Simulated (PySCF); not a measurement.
# C4H6O2S (divinyl sulfone): levels of theory compared

Wanted: a comparison of 6 runs (B3LYP/6-31G*, BHLYP/6-31G*, CAM-B3LYP/6-31G*, M06-L/6-31G*, PBE0/6-31G*, r2SCAN/6-31G*) of C4H6O2S (divinyl sulfone). Input form: a Python script.

Program for the calculation: PySCF 2.14.0.

1 further run of the same task is left out (set aside as unsound or not needed).

### Step 1. The structure to begin with

C4H6O2S: 13 atoms, total charge 0, spin state singlet. As SMILES, `C=CS(=O)(=O)C=C`. Geometry: relaxed at GFN2-xTB. This is one conformer, not always the lowest.

Bond lengths: C1–C2 1.313 Å, C2–S3 1.800 Å, S3–O4 1.438 Å, S3–O5 1.438 Å, S3–C6 1.800 Å, C6–C7 1.313 Å, C1–H8 1.078 Å, C1–H9 1.078 Å, C2–H10 1.076 Å, C6–H11 1.076 Å, C7–H12 1.078 Å, C7–H13 1.078 Å. Some angles: C1–C2–S3 119.8°, C2–S3–O4 108.7°, C2–S3–O5 108.5°, C2–S3–C6 102.7°, O4–S3–O5 118.6°, O4–S3–C6 108.5°, O5–S3–C6 108.7°, S3–C6–C7 119.8°, C1–C2–H10 126.2°, S3–C2–H10 114.0°.

### Step 2. The energy at B3LYP/6-31G(d) (spherical functions) (run 1)

File job.py:

```python
from pyscf import gto, dft

mol = gto.M(
    atom=[
    ('C', (-2.122460, 1.168780, 0.200830)),
    ('C', (-0.816840, 1.117560, 0.333790)),
    ('S', (-0.022790, -0.435480, 0.776830)),
    ('O', (-1.041520, -1.416120, 1.039790)),
    ('O', (0.958290, -0.170950, 1.794650)),
    ('C', (0.828970, -0.891380, -0.741840)),
    ('C', (2.139960, -0.833160, -0.797480)),
    ('H', (-2.702340, 0.274510, 0.365430)),
    ('H', (-2.655940, 2.069790, -0.056810)),
    ('H', (-0.133700, 1.940160, 0.217140)),
    ('H', (0.172150, -1.208250, -1.532560)),
    ('H', (2.707400, -1.097700, -1.675480)),
    ('H', (2.688820, -0.517770, 0.075700)),
],
    max_memory=1860,
    verbose=3,
    spin=0,
    basis='6-31g*',
)

mf = dft.RKS(mol, xc='b3lyp')
mf.grids.level = 5
mf.conv_tol = 1e-10
mf.kernel()
if not mf.converged:
    mf = mf.newton().run(mf.mo_coeff, mf.mo_occ)

energy = mf.e_tot
print(f'total energy: {energy:.8f} hartree')
```

Run with:

```bash
$ OMP_NUM_THREADS=1 python job.py
```

Output:

```text
converged SCF energy = -704.536169689351
total energy: -704.53616969 hartree
```

Wall time 62 s (1 thread of Intel Xeon at 2.70GHz, shared host); peak memory 0.64 GiB.

### Step 3. A single-point energy at BHLYP/6-31G(d) (spherical functions) (run 2)

File calc.py:

```python
# C=CS(=O)(=O)C=C
from pyscf import gto, dft

system = gto.M(
    atom=[
    ('C', (-2.122460, 1.168780, 0.200830)),
    ('C', (-0.816840, 1.117560, 0.333790)),
    ('S', (-0.022790, -0.435480, 0.776830)),
    ('O', (-1.041520, -1.416120, 1.039790)),
    ('O', (0.958290, -0.170950, 1.794650)),
    ('C', (0.828970, -0.891380, -0.741840)),
    ('C', (2.139960, -0.833160, -0.797480)),
    ('H', (-2.702340, 0.274510, 0.365430)),
    ('H', (-2.655940, 2.069790, -0.056810)),
    ('H', (-0.133700, 1.940160, 0.217140)),
    ('H', (0.172150, -1.208250, -1.532560)),
    ('H', (2.707400, -1.097700, -1.675480)),
    ('H', (2.688820, -0.517770, 0.075700)),
],
    max_memory=1860,
    basis='6-31g*',
    verbose=3,
)

calc0 = dft.RKS(system)
calc0.xc = 'bhandhlyp'
calc0.grids.level = 5
calc0.conv_tol = 1e-10
calc0.kernel()
if not calc0.converged:
    calc0 = calc0.newton().run(calc0.mo_coeff, calc0.mo_occ)

e_final = calc0.e_tot
print(f'total energy: {e_final:.8f} hartree')
```

Run with:

```bash
$ OMP_NUM_THREADS=1 python calc.py
```

Output:

```text
converged SCF energy = -704.34370788963
total energy: -704.34370789 hartree
```

It took 47 s on 1 thread of Intel Xeon at 2.70GHz, shared host; peak memory 0.64 GiB.

Run 3 isn't shown in full; the table further down has it.

### Step 4. A single-point energy at M06-L/6-31G(d) (spherical functions) (run 4)

File job.py:

```python
from pyscf import gto, dft

mol = gto.M(
    atom='''
C     -2.122460     1.168780     0.200830
C     -0.816840     1.117560     0.333790
S     -0.022790    -0.435480     0.776830
O     -1.041520    -1.416120     1.039790
O      0.958290    -0.170950     1.794650
C      0.828970    -0.891380    -0.741840
C      2.139960    -0.833160    -0.797480
H     -2.702340     0.274510     0.365430
H     -2.655940     2.069790    -0.056810
H     -0.133700     1.940160     0.217140
H      0.172150    -1.208250    -1.532560
H      2.707400    -1.097700    -1.675480
H      2.688820    -0.517770     0.075700
''',
    verbose=3,
    max_memory=1860,
    basis='6-31g*',
    charge=0,
)

mf = dft.RKS(mol)
mf.xc = 'm06-l'
mf.conv_tol = 1e-10
mf.grids.level = 5
mf.kernel()
if not mf.converged:
    mf = mf.newton().run(mf.mo_coeff, mf.mo_occ)

etot = mf.e_tot
print('Final energy', etot)
```

Run with:

```bash
$ OMP_NUM_THREADS=1 python job.py
```

Output:

```text
converged SCF energy = -704.490168390049
Final energy -704.4901683900493
```

Wall time 2.2 min (1 thread of Intel Xeon at 2.70GHz, shared host); peak memory 0.65 GiB.

Run 5 isn't shown in full; the table further down has it.

### Step 5. A single-point energy at r2SCAN/6-31G(d) (spherical functions) (run 6)

File run.py:

```python
# C=CS(=O)(=O)C=C
from pyscf import gto, dft

mol = gto.M(
    atom='''
C     -2.122460     1.168780     0.200830
C     -0.816840     1.117560     0.333790
S     -0.022790    -0.435480     0.776830
O     -1.041520    -1.416120     1.039790
O      0.958290    -0.170950     1.794650
C      0.828970    -0.891380    -0.741840
C      2.139960    -0.833160    -0.797480
H     -2.702340     0.274510     0.365430
H     -2.655940     2.069790    -0.056810
H     -0.133700     1.940160     0.217140
H      0.172150    -1.208250    -1.532560
H      2.707400    -1.097700    -1.675480
H      2.688820    -0.517770     0.075700
''',
    charge=0,
    max_memory=1860,
    basis='6-31g*',
    verbose=4,
)

mf = dft.RKS(mol)
mf.xc = 'r2scan'
mf.conv_tol = 1e-10
mf.grids.level = 5
mf.kernel()
if not mf.converged:
    mf = mf.newton().run(mf.mo_coeff, mf.mo_occ)

energy = mf.e_tot
print(f'total energy: {energy:.8f} hartree')
```

Run with:

```bash
$ OMP_NUM_THREADS=1 python run.py
```

Output:

```text
PySCF version 2.14.0

[... 88 lines left out ...]
converged SCF energy = -704.335609356931
total energy: -704.33560936 hartree
```

Wall time 1.7 min (1 thread of Intel Xeon at 2.70GHz, shared host); peak memory 0.66 GiB.

### Step 6. All runs side by side

| run | level | energy (Eh) | dipole moment (D) | HOMO energy (eV) | LUMO energy (eV) | wall time |
| --- | --- | --- | --- | --- | --- | --- |
| 1 | B3LYP/6-31G* (spherical functions) | -704.536170 | 4.63 | -7.80 | -1.38 | 62 s |
| 2 | BHLYP/6-31G* (spherical functions) | -704.343708 | 4.96 | -9.33 | -0.08 | 47 s |
| 3 | CAM-B3LYP/6-31G* (spherical functions) | -704.386707 | 4.76 | -9.43 | 0.01 | 82 s |
| 4 | M06-L/6-31G* (spherical functions) | -704.490168 | 4.46 | -7.01 | -2.03 | 2.2 min |
| 5 | PBE0/6-31G* (spherical functions) | -704.041669 | 4.66 | -8.12 | -1.24 | 70 s |
| 6 | r2SCAN/6-31G* (spherical functions) | -704.335609 | 4.54 | -7.01 | -2.08 | 1.7 min |

### Step 7. What came out

| quantity | value |
| --- | --- |
| run 6: total energy | -704.33561 Eh |
| run 6: dipole moment | 4.54 D |
| run 6: HOMO energy | -7.01 eV |
| run 6: LUMO energy | -2.08 eV |
| run 6: HOMO–LUMO gap | 4.93 eV |

The dipole moment (its size) runs from 4.46 D (M06-L/6-31G*) to 4.96 D (BHLYP/6-31G*). The HOMO–LUMO gap runs from 4.93 eV (r2SCAN/6-31G*) to 9.44 eV (CAM-B3LYP/6-31G*). Totals of different functionals can't be ranked against each other. All runs together took 8.3 min, the longest 2.2 min.
